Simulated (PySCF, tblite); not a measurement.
# C3H11ClGeSi: geometry, infrared bands and NMR shifts

Wanted: the infrared bands and NMR shifts of C3H11ClGeSi (`CC[SiH2][CH2][GeH2][Cl]`), by calculation.

Programs: tblite 0.8.0 and PySCF 2.14.0, with density-fitted response routines of our own. Each step states its level of theory. These are calculated values for one molecule in the gas phase, unless marked as measured. Atoms are numbered from 0 throughout.

### Step 1. The starting structure

17 atoms, charge 0, multiplicity 1; geometry from: force field or distance geometry start.

Bonds of the start (Å): C0–C1 1.51, C1–Si2 1.88, Si2–C3 1.88, C3–Ge4 1.95, Ge4–Cl5 2.16, C0–H6 1.12, C0–H7 1.11, C0–H8 1.11, C1–H9 1.12, C1–H10 1.12, Si2–H11 1.46, Si2–H12 1.47, C3–H13 1.11, C3–H14 1.11, Ge4–H15 1.55, Ge4–H16 1.55.

### Step 2. Geometry optimisation with GFN2-xTB

Job settings and geometry (Å):

```
{"job": {"kind": "relax", "xc": "GFN2-xTB", "basis": "xTB"}, "charge": 0, "multiplicity": 1}
C     -2.073800     0.468500     0.575800
C     -1.102600    -0.518700     1.167500
Si    -0.009900    -1.304200    -0.143600
C      0.922200     0.002400    -1.123100
Ge     2.056500     1.037800     0.080800
Cl     3.461400    -0.258400     1.082400
H     -2.729700     0.883600     1.376300
H     -2.720200    -0.023500    -0.173900
H     -1.534400     1.311500     0.101400
H     -0.455800    -0.009800     1.923000
H     -1.660000    -1.332000     1.693800
H      0.930400    -2.225000     0.490400
H     -0.875100    -2.060100    -1.063300
H      1.560300    -0.508800    -1.876400
H      0.203700     0.677600    -1.625200
H      2.834600     2.086600    -0.750900
H      1.185600     1.784200     1.120500
```

The run is started by

```
$ OMP_NUM_THREADS=1 python probes_run.py task.json out
```

The driver reads the jobs from task.json and runs them one after another.

Standard output:

```text
step      E/eV     max force
  0    -551.46803    1.072
  1    -551.54085    0.596
  2    -551.56913    0.429
  3    -551.59023    0.369
  4    -551.60387    0.268
  5    -551.61008    0.185
  6    -551.61497    0.204
  7    -551.61869    0.196
  8    -551.62187    0.134
  9    -551.62443    0.122
 10    -551.62649    0.112
 11    -551.62806    0.129
 12    -551.62935    0.111
 13    -551.63047    0.089
 14    -551.63136    0.078
 15    -551.63193    0.052
 16    -551.63230    0.045
 17    -551.63267    0.053
 18    -551.63315    0.065
 19    -551.63374    0.078
 20    -551.63437    0.076
 21    -551.63494    0.073
 22    -551.63545    0.077
 23    -551.63587    0.057
 24    -551.63622    0.048
 25    -551.63653    0.046
 26    -551.63686    0.070
 27    -551.63717    0.064
 28    -551.63742    0.035
 29    -551.63762    0.038
 30    -551.63780    0.033
 31    -551.63799    0.042
 32    -551.63815    0.033
 33    -551.63831    0.037
 34    -551.63848    0.043
 35    -551.63867    0.042
 36    -551.63884    0.032
 37    -551.63896    0.024
 38    -551.63905    0.027
 39    -551.63915    0.035
 40    -551.63930    0.034
 41    -551.63945    0.030
 42    -551.63955    0.022
 43    -551.63962    0.020
 44    -551.63969    0.023
 45    -551.63978    0.026
 46    -551.63986    0.026
 47    -551.63993    0.019
 48    -551.64000    0.019
 49    -551.64008    0.023
 50    -551.64016    0.031
 51    -551.64022    0.024
 52    -551.64026    0.013
 53    -551.64030    0.018
 54    -551.64035    0.025
 55    -551.64042    0.029
 56    -551.64051    0.027
 57    -551.64062    0.033
 58    -551.64076    0.040
 59    -551.64094    0.047
 60    -551.64117    0.062
 61    -551.64142    0.052
 62    -551.64160    0.027
 63    -551.64171    0.022
 64    -551.64179    0.029
 65    -551.64188    0.035
 66    -551.64197    0.030
 67    -551.64205    0.022
 68    -551.64212    0.024
 69    -551.64218    0.021
 70    -551.64227    0.025
 71    -551.64237    0.027
 72    -551.64246    0.020
 73    -551.64252    0.017
 74    -551.64257    0.016
 75    -551.64263    0.024
 76    -551.64271    0.025
 77    -551.64280    0.018
 78    -551.64286    0.019
 79    -551.64292    0.020
 80    -551.64300    0.028
 81    -551.64311    0.028
 82    -551.64322    0.023
 83    -551.64329    0.017
 84    -551.64333    0.015
 85    -551.64336    0.014
 86    -551.64340    0.015
 87    -551.64345    0.013
 88    -551.64348    0.010
 89    -551.64349    0.008
```

Along the way: (not every step is listed)

| step | energy from step 0 (eV) | largest force (eV/Å) |
| --- | --- | --- |
| 0 | 0.0000 | 1.0718 |
| 1 | -0.0728 | 0.5957 |
| 2 | -0.1011 | 0.4286 |
| 3 | -0.1222 | 0.3686 |
| 4 | -0.1358 | 0.2676 |
| 5 | -0.1421 | 0.1851 |
| 6 | -0.1469 | 0.2043 |
| 7 | -0.1507 | 0.1964 |
| 8 | -0.1538 | 0.1336 |
| 15 | -0.1639 | 0.0519 |
| 22 | -0.1674 | 0.0766 |
| 29 | -0.1696 | 0.0377 |
| 36 | -0.1708 | 0.0323 |
| 43 | -0.1716 | 0.0202 |
| 50 | -0.1721 | 0.0309 |
| 57 | -0.1726 | 0.0330 |
| 64 | -0.1738 | 0.0290 |
| 71 | -0.1743 | 0.0273 |
| 78 | -0.1748 | 0.0193 |
| 84 | -0.1753 | 0.0149 |
| 85 | -0.1753 | 0.0140 |
| 86 | -0.1754 | 0.0148 |
| 87 | -0.1754 | 0.0128 |
| 88 | -0.1754 | 0.0102 |
| 89 | -0.1755 | 0.0084 |

Distances of close pairs at the start and the end, largest changes first:

| bond | before (Å) | after (Å) | change (Å) |
| --- | --- | --- | --- |
| Ge4–Cl5 | 2.158 | 2.102 | -0.056 |
| Ge4–H16 | 1.548 | 1.515 | -0.033 |
| Ge4–H15 | 1.548 | 1.521 | -0.027 |
| C1–H10 | 1.118 | 1.091 | -0.027 |
| C0–H6 | 1.115 | 1.089 | -0.026 |
| Si2–C3 | 1.880 | 1.906 | +0.026 |
| C1–Si2 | 1.879 | 1.904 | +0.025 |
| C1–H9 | 1.117 | 1.093 | -0.024 |

The end geometry stands in the next job.

### Step 3. Infrared spectrum with GFN2-xTB

Job settings and geometry (Å):

```
{"job": {"kind": "ir", "xc": "GFN2-xTB", "basis": "xTB"}, "charge": 0, "multiplicity": 1}
C     -2.021739     0.519462     0.647442
C     -1.101982    -0.581806     1.165074
Si    -0.064187    -1.409646    -0.199840
C      0.955684    -0.087031    -1.117754
Ge     1.985382     1.122422     0.054740
Cl     3.369297     0.025745     1.195805
H     -2.614437     0.942153     1.457323
H     -2.704343     0.129833    -0.104941
H     -1.442263     1.325337     0.198391
H     -0.433914    -0.161273     1.921517
H     -1.703997    -1.338031     1.670599
H      0.827742    -2.410469     0.395830
H     -0.943430    -2.051406    -1.189627
H      1.656265    -0.582106    -1.789767
H      0.302535     0.522339    -1.739851
H      2.789492     2.138128    -0.742252
H      1.136896     1.908379     1.032981
```

Standard output:

```text
mode    cm-1     km/mol
  1      24.1      0.44
  2      63.9      0.53
  3      81.3      0.38
  4     107.3      0.02
  5     164.0      3.69
  6     184.2      0.10
  7     233.8      0.10
  8     286.9      1.98
  9     371.6     40.46
 10     416.4     41.62
 11     452.4     22.23
 12     531.0     37.36
 13     580.9      6.36
 14     615.3     12.52
 15     625.2     89.31
 16     666.6     16.00
 17     700.4    393.63
 18     722.2     75.30
 19     735.8    185.61
 20     778.3    176.12
 21     788.6    360.71
 22     839.1    183.61
 23     977.9     17.09
 24     994.9      8.07
 25    1019.9      7.21
 26    1074.7     10.03
 27    1100.3     73.64
 28    1239.2      6.28
 29    1290.0      3.03
 30    1415.8      1.00
 31    1430.6      0.70
 32    1477.2      3.27
 33    1506.5      1.01
 34    1511.6      2.31
 35    1826.4    286.64
 36    1895.9    452.86
 37    2198.3    417.57
 38    2232.5    256.56
 39    2949.8     56.77
 40    2969.9     33.69
 41    2982.4     11.13
 42    2985.0     23.18
 43    3006.7     68.38
 44    3015.8     39.10
 45    3029.4     33.82
```

The strongest bands and the atoms that carry them (share of the mass-weighted mode):

| cm⁻¹ | km/mol | atoms |
| --- | --- | --- |
| 700 | 393.6 | H16 25 %, H15 18 %, C3 15 %, H12 12 % |
| 736 | 185.6 | C3 18 %, H12 16 %, H9 11 % |
| 789 | 360.7 | Si2 30 %, C3 19 % |
| 839 | 183.6 | H15 46 %, H16 45 % |
| 1826 | 286.6 | H15 78 %, H16 21 % |
| 1896 | 452.9 | H16 78 %, H15 21 % |
| 2198 | 417.6 | H12 96 % |
| 2232 | 256.6 | H11 96 % |

### Step 4. Shielding tensors: PBE0/pcSseg-1

The job, as its differences from that of step 3:

```diff
@@ -1,2 +1,2 @@
-{"job": {"kind": "ir", "xc": "GFN2-xTB", "basis": "xTB"}, "charge": 0, "multiplicity": 1}
+{"job": {"kind": "nmr", "xc": "PBE0", "basis": "pcSseg-1"}, "charge": 0, "multiplicity": 1}
 C     -2.021739     0.519462     0.647442
```

Method: GIAO PBE0/pcSseg-1 NMR shielding, non-relativistic, gas phase.

Standard output:

```text
coarse grid: 62880 points
cycle   1  E = -2946.6344833298  dE = -4.275e-01  |g| = 9.765e-01  |ddm| = 3.650e+00
cycle   2  E = -2946.5864485630  dE =  4.803e-02  |g| = 1.061e+00  |ddm| = 1.226e+00
cycle   3  E = -2946.7336118526  dE = -1.472e-01  |g| = 8.107e-02  |ddm| = 7.629e-01
cycle   4  E = -2946.7348039531  dE = -1.192e-03  |g| = 2.259e-02  |ddm| = 9.301e-02
cycle   5  E = -2946.7349379022  dE = -1.339e-04  |g| = 5.877e-03  |ddm| = 2.778e-02
cycle   6  E = -2946.7349460715  dE = -8.169e-06  |g| = 1.521e-03  |ddm| = 6.460e-03
final grid: 129432 points
cycle   7  E = -2946.7348866617  dE =  8.625e-08  |g| = 1.756e-03  |ddm| = 4.127e-03
cycle   8  E = -2946.7348861300  dE =  5.318e-07  |g| = 2.297e-03  |ddm| = 3.932e-03
cycle   9  E = -2946.7348874963  dE = -1.366e-06  |g| = 1.825e-04  |ddm| = 2.217e-03
cycle  10  E = -2946.7348875040  dE = -7.694e-09  |g| = 2.317e-05  |ddm| = 2.005e-04
cycle  11  E = -2946.7348875041  dE = -1.014e-10  |g| = 5.102e-06  |ddm| = 2.148e-05
converged SCF energy = -2946.7348875041

GIAO shielding tensors (ppm)
atom      isotropic    diamagn.    paramagn.     s11        s22        s33       span
  0 C      176.084     248.097     -72.013    168.586    172.625    187.041     18.454
  1 C      181.428     253.204     -71.776    173.907    183.375    187.001     13.094
  2 Si     390.171     880.564    -490.394    353.676    386.713    430.123     76.446
  3 C      188.897     256.684     -67.787    175.041    187.241    204.409     29.368
  4 Ge    1358.634    2755.620   -1396.987   1205.019   1350.835   1520.047    315.027
  5 Cl    1042.923    1148.623    -105.701   1003.563   1032.377   1092.828     89.265
  6 H       30.247      28.860       1.388     25.172     27.183     38.388     13.216
  7 H       30.830      30.237       0.593     26.356     28.457     37.676     11.320
  8 H       30.853      32.550      -1.697     25.380     32.112     35.066      9.685
  9 H       30.715      32.754      -2.039     26.608     29.665     35.872      9.264
 10 H       30.925      30.285       0.639     25.398     28.756     38.621     13.223
 11 H       27.234      29.692      -2.458     23.377     26.102     32.223      8.846
 12 H       27.414      29.706      -2.292     23.399     25.326     33.515     10.116
 13 H       31.167      30.137       1.030     25.673     28.685     39.143     13.471
 14 H       31.533      32.828      -1.294     26.358     28.462     39.781     13.423
 15 H       26.235      27.561      -1.327     18.661     21.536     38.508     19.847
 16 H       26.388      29.473      -3.085     19.956     22.327     36.880     16.924
```

It took 59 s on 1 thread of Arm Neoverse N1, shared host; peak memory 1 GiB.

The references, computed at this level on geometries of the same kind, shield at (ppm): ¹H TMS 31.72, ¹³C TMS 186.9, ²⁹Si TMS 349.2, ⁷³Ge GeMe4 1331, ³⁵Cl HCl 950. Their shielding less the atom's gives the shift. The references are single molecules in the gas phase. Atoms listed in one row are averaged.

| atoms | environment | σ (ppm) | δ (ppm) |
| --- | --- | --- | --- |
| C0 | methyl carbon | 176.1 | 10.8 |
| C1 | sp3 CH2 bonded to Si | 181.4 | 5.5 |
| C3 | sp3 CH2 bonded to Ge and Si | 188.9 | -2.0 |
| H15, H16 | hydrogen on a germanium bonded to C, Cl | 26.31 | 5.41 |
| H11, H12 | hydrogen on a silicon bonded to 2 C | 27.32 | 4.39 |
| H6, H7, H8 | hydrogen on a methyl carbon | 30.64 | 1.07 |
| H9, H10 | hydrogen on an sp3 CH2 bonded to Si | 30.82 | 0.90 |
| H13, H14 | hydrogen on an sp3 CH2 bonded to Ge and Si | 31.35 | 0.37 |
| Si2 | silicon bonded to 2 C, 2 H | 390.2 | -41.0 |
| Ge4 | germanium bonded to C, Cl, 2 H | 1359 | -28 |
| Cl5 | chlorine bonded to Ge | 1043 | -93 |

The run also stored atomic charges by several schemes (e):

| atoms | Mulliken | IAO | Hirshfeld | ESP fit |
| --- | --- | --- | --- | --- |
| C0 | -0.29 | -0.41 | -0.12 | -0.24 |
| C1 | -0.58 | -0.53 | -0.16 | -0.02 |
| Si2 | 0.67 | 0.76 | 0.33 | 0.35 |
| C3 | -0.80 | -0.79 | -0.24 | -0.37 |
| Ge4 | 0.45 | 0.69 | 0.36 | 0.29 |
| Cl5 | -0.34 | -0.32 | -0.16 | -0.21 |

Mayer bond orders: C0–C1 1.05, C1–Si2 0.92, Si2–C3 0.87, C3–Ge4 0.98, Ge4–Cl5 0.95.

### Step 5. Results

| quantity | value |
| --- | --- |
| strongest single infrared mode (GFN2-xTB) | 1896 cm⁻¹, 453 km/mol |
| zero-point energy (GFN2-xTB) | 77.3 kcal/mol |
| ¹³C shifts against TMS (PBE0/pcSseg-1) | 10.8, 5.5, -2.0 ppm |
| ¹H shifts against TMS (PBE0/pcSseg-1, means over atoms taken as alike) | 5.41, 4.39, 1.07, 0.90, 0.37 ppm |
| ²⁹Si shifts against TMS (PBE0/pcSseg-1) | -41.0 ppm |
| ⁷³Ge shifts against GeMe4 (PBE0/pcSseg-1) | -28 ppm |
| ³⁵Cl shifts against HCl (PBE0/pcSseg-1) | -93 ppm |

Over 89 steps the energy fell by 0.175 eV; of the close pairs, Ge4–Cl5 changed most, 2.158 to 2.102 Å. No mode is imaginary among the 45: a minimum at this level. The strongest single mode, at 1896 cm⁻¹, moves mainly H16. GFN2-xTB is a fitted tight-binding method: band positions and strengths are rough. Its intensities can rank the bands wrongly. At PBE0/pcSseg-1: The widest tensor belongs to Ge4: span 315 ppm, with a paramagnetic part of -1397 ppm. Spin-orbit coupling is left out, which matters for shieldings and couplings at and beside the heavy atoms.
